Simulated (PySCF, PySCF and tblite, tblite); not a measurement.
# C₉H₉N: a path driven as rotation about a bond, and NMR exchange, part 2 of 2

PySCF and tblite. Atoms count from 0. Earlier steps stand in the parts before.

## 9. Single-point energy, saddle of leg 1: revPBE/pcSseg-1 in water

Job settings and geometry (Å):

```
{"job": {"kind": "sp", "xc": "revPBE", "basis": "pcSseg-1", "solvent": "water", "pop": false}, "charge": 0, "multiplicity": 1}
C      2.234586    -1.724019    -0.265313
C      1.834091    -0.458816    -0.306612
C      0.458662    -0.041299    -0.083646
C      0.035267     1.327502    -0.128768
N      0.954655     2.389707    -0.400949
C     -1.280817     1.703955     0.086858
C     -2.318809     0.794413     0.367579
C     -1.887667    -0.491359     0.403548
C     -0.585526    -0.876769     0.191437
C     -1.581672    -1.946519     0.478822
H      3.260325    -2.002711    -0.434583
H      1.542445    -2.523197    -0.059379
H      2.552940     0.323865    -0.516024
H      1.695403     2.407842     0.293800
H      1.391328     2.260341    -1.308851
H     -1.499729     2.759039     0.031692
H     -3.333371     1.125577     0.530053
H     -1.567128    -2.432280     1.449070
H     -1.904981    -2.595272    -0.328734
```

The program printed:

```text
coarse grid: 16416 points
cycle   1  E = -402.6979105367  dE =  1.540e+00  |g| = 6.099e-01  |ddm| = 4.708e+00
cycle   2  E = -402.6293909376  dE =  6.852e-02  |g| = 8.161e-01  |ddm| = 1.757e+00
cycle   3  E = -402.7919640599  dE = -1.626e-01  |g| = 1.504e-01  |ddm| = 1.046e+00
cycle   4  E = -402.7970634053  dE = -5.099e-03  |g| = 5.356e-02  |ddm| = 2.022e-01
cycle   5  E = -402.7977752620  dE = -7.119e-04  |g| = 2.019e-02  |ddm| = 8.024e-02
cycle   6  E = -402.7978716047  dE = -9.634e-05  |g| = 3.392e-03  |ddm| = 2.185e-02
cycle   7  E = -402.7978731537  dE = -1.549e-06  |g| = 2.088e-03  |ddm| = 5.170e-03
final grid: 160216 points
cycle   8  E = -402.8600216843  dE = -6.848e-05  |g| = 1.426e-02  |ddm| = 1.136e-01
cycle   9  E = -402.8599523621  dE =  6.932e-05  |g| = 2.188e-02  |ddm| = 4.294e-02
cycle  10  E = -402.8600676873  dE = -1.153e-04  |g| = 4.980e-03  |ddm| = 2.787e-02
cycle  11  E = -402.8600748541  dE = -7.167e-06  |g| = 5.895e-04  |ddm| = 6.263e-03
cycle  12  E = -402.8600749201  dE = -6.597e-08  |g| = 2.783e-04  |ddm| = 7.761e-04
cycle  13  E = -402.8600749372  dE = -1.704e-08  |g| = 8.091e-05  |ddm| = 3.311e-04
cycle  14  E = -402.8600749386  dE = -1.404e-09  |g| = 3.739e-05  |ddm| = 1.172e-04
cycle  15  E = -402.8600749389  dE = -3.525e-10  |g| = 6.068e-06  |ddm| = 5.167e-05
converged SCF energy = -402.8600749389
```

Run time: 26 s. Hardware: 1 thread of Arm Neoverse N1, shared host; peak memory 0.77 GiB.

In short: HOMO -5.67 eV, LUMO -1.99 eV; dipole 1.80 D.

## 10. The path in numbers

Job settings and geometry (Å):

```
{"job": {"smiles": "C=Cc1c(N)ccc2c1C2", "charge": 0, "mult": 1, "motion": "rotation", "what": "aryl amine", "atoms": [3, 4], "drives": [{"terms": [["t", [2, 3, 4, 13], 0.25], ["t", [2, 3, 4, 14], 0.25], ["t", [5, 3, 4, 13], 0.25], ["t", [5, 3, 4, 14], 0.25]], "by": 180, "n": 12}], "flip": [3, 4], "study": "path", "level": {"kind": "nmr", "xc": "revPBE", "basis": "pcSseg-1", "solvent": "water"}, "fields": [200, 300, 360], "first": 3, "seed": 821, "kind": "path"}, "charge": 0, "multiplicity": 1}
C      2.210391    -1.807571    -0.310213
C      1.821976    -0.545702    -0.458775
C      0.482508    -0.077102    -0.142709
C      0.094487     1.304884    -0.144153
N      1.022488     2.278675    -0.476308
C     -1.217609     1.700685     0.119561
C     -2.261872     0.808109     0.412670
C     -1.856222    -0.487239     0.435618
C     -0.568745    -0.888336     0.175008
C     -1.572845    -1.948025     0.468631
H      3.204086    -2.131886    -0.567107
H      1.540508    -2.557865     0.074887
H      2.517694     0.180712    -0.857318
H      0.755098     3.222447    -0.245216
H      1.985155     2.070305    -0.268515
H     -1.436312     2.759434     0.090038
H     -3.265146     1.159865     0.601307
H     -1.534538    -2.456771     1.426919
H     -1.930907    -2.575368    -0.341785
```

The program printed:

```text
stationary points (kcal/mol above the start)
  n  kind          group   xTB      DFT    lowest mode
  0  minimum      C1       0.00     0.00      65.1
  1  saddle       Cs       6.91     5.52    -272.6
  2  saddle       Cs       6.42     6.09    -325.6
  3  minimum      C1      -0.00     0.00      64.9

GFN2-xTB energies: T/K, barrier G, reaction G (kcal/mol), k forward, k back (1/s)
 150.00     6.16    -0.00   4.09e+03   4.08e+03
 200.00     6.20    -0.00   9.56e+05   9.55e+05
 250.00     6.24    -0.00    2.6e+07   2.59e+07
 298.15     6.31    -0.00   2.21e+08   2.21e+08
 350.00     6.39    -0.00   1.15e+09   1.15e+09
 400.00     6.49    -0.00   3.78e+09   3.78e+09
 500.00     6.71     0.00      2e+10      2e+10

revPBE/pcSseg-1 + D3(BJ), IEF-PCM water energies: T/K, barrier G, reaction G (kcal/mol), k forward, k back (1/s)
 150.00     5.20    -0.00   9.41e+04   9.39e+04
 200.00     5.23    -0.00   9.73e+06   9.72e+06
 250.00     5.27    -0.00   1.63e+08   1.63e+08
 298.15     5.34    -0.00   1.02e+09   1.02e+09
 350.00     5.42    -0.00   4.19e+09   4.19e+09
 400.00     5.52    -0.00   1.16e+10   1.16e+10
 500.00     5.75     0.00   4.88e+10   4.88e+10
```

Barriers by level (kcal/mol; entropies in cal/(mol K)). Zero-point and thermal terms come from xTB in every row. ΔG‡ leaves symmetry out; the rate counts one path and all 2 saddles; effective ΔG‡, where given, is the barrier that would give that rate by Eyring's equation alone:

```
                                  level   ΔE‡  with zero-point   ΔH‡   ΔS‡  ΔG‡ (298 K)  ΔE of reaction  k at 298 K (1/s)  effective ΔG‡
                               GFN2-xTB  6.42             6.11  5.77  -1.8         6.31            0.00           2.2e+08           6.07
revPBE/pcSseg-1 + D3(BJ), IEF-PCM water  5.52             5.16  4.85  -1.6         5.34            0.00             1e+09           5.17
```

Sites that the driver pairs across this motion, and where their lines would merge (no couplings; faster rotations or exchange between molecules can average them sooner):

```
nucleus  sites: shielding (ppm)  proton frequency (MHz)  spread (Hz)  coalescence (K)  lines at 298 K
     ¹H  H17: 28.23; H18: 28.32                     200           16              105               1
     ¹H  H17: 28.23; H18: 28.32                     300           24              106               1
     ¹H  H17: 28.23; H18: 28.32                     360           29              107               1
     ¹H  H13: 27.42; H14: 27.37                     200           10              103               1
     ¹H  H13: 27.42; H14: 27.37                     300           14              104               1
     ¹H  H13: 27.42; H14: 27.37                     360           17              105               1
```

## 11. Results

This closing draws on all 2 parts.

| quantity | value |
| --- | --- |
| barrier (revPBE/pcSseg-1 + D3(BJ), IEF-PCM water) | ΔE‡ 5.5, ΔG‡(298 K) 5.3 kcal/mol |
| barrier (GFN2-xTB) | ΔE‡ 6.4 kcal/mol |
| rate at 298 K | 1e+09 s⁻¹ |
| end of the path | the start, renumbered or mirrored |
| coalescence of ¹H H17 | 107 K at 360 MHz |

DFT puts the top 5.5 kcal/mol above the start (xTB: 6.4); the rate from the DFT barrier is 1e+09 s⁻¹ at 298 K. An error of 1.4 kcal/mol changes that rate tenfold. The ¹H lines of H17 and its partners, 29 Hz apart at 360 MHz, merge at 107 K, so by this path alone the exchange at 298 K is fast for them; other paths were not followed.
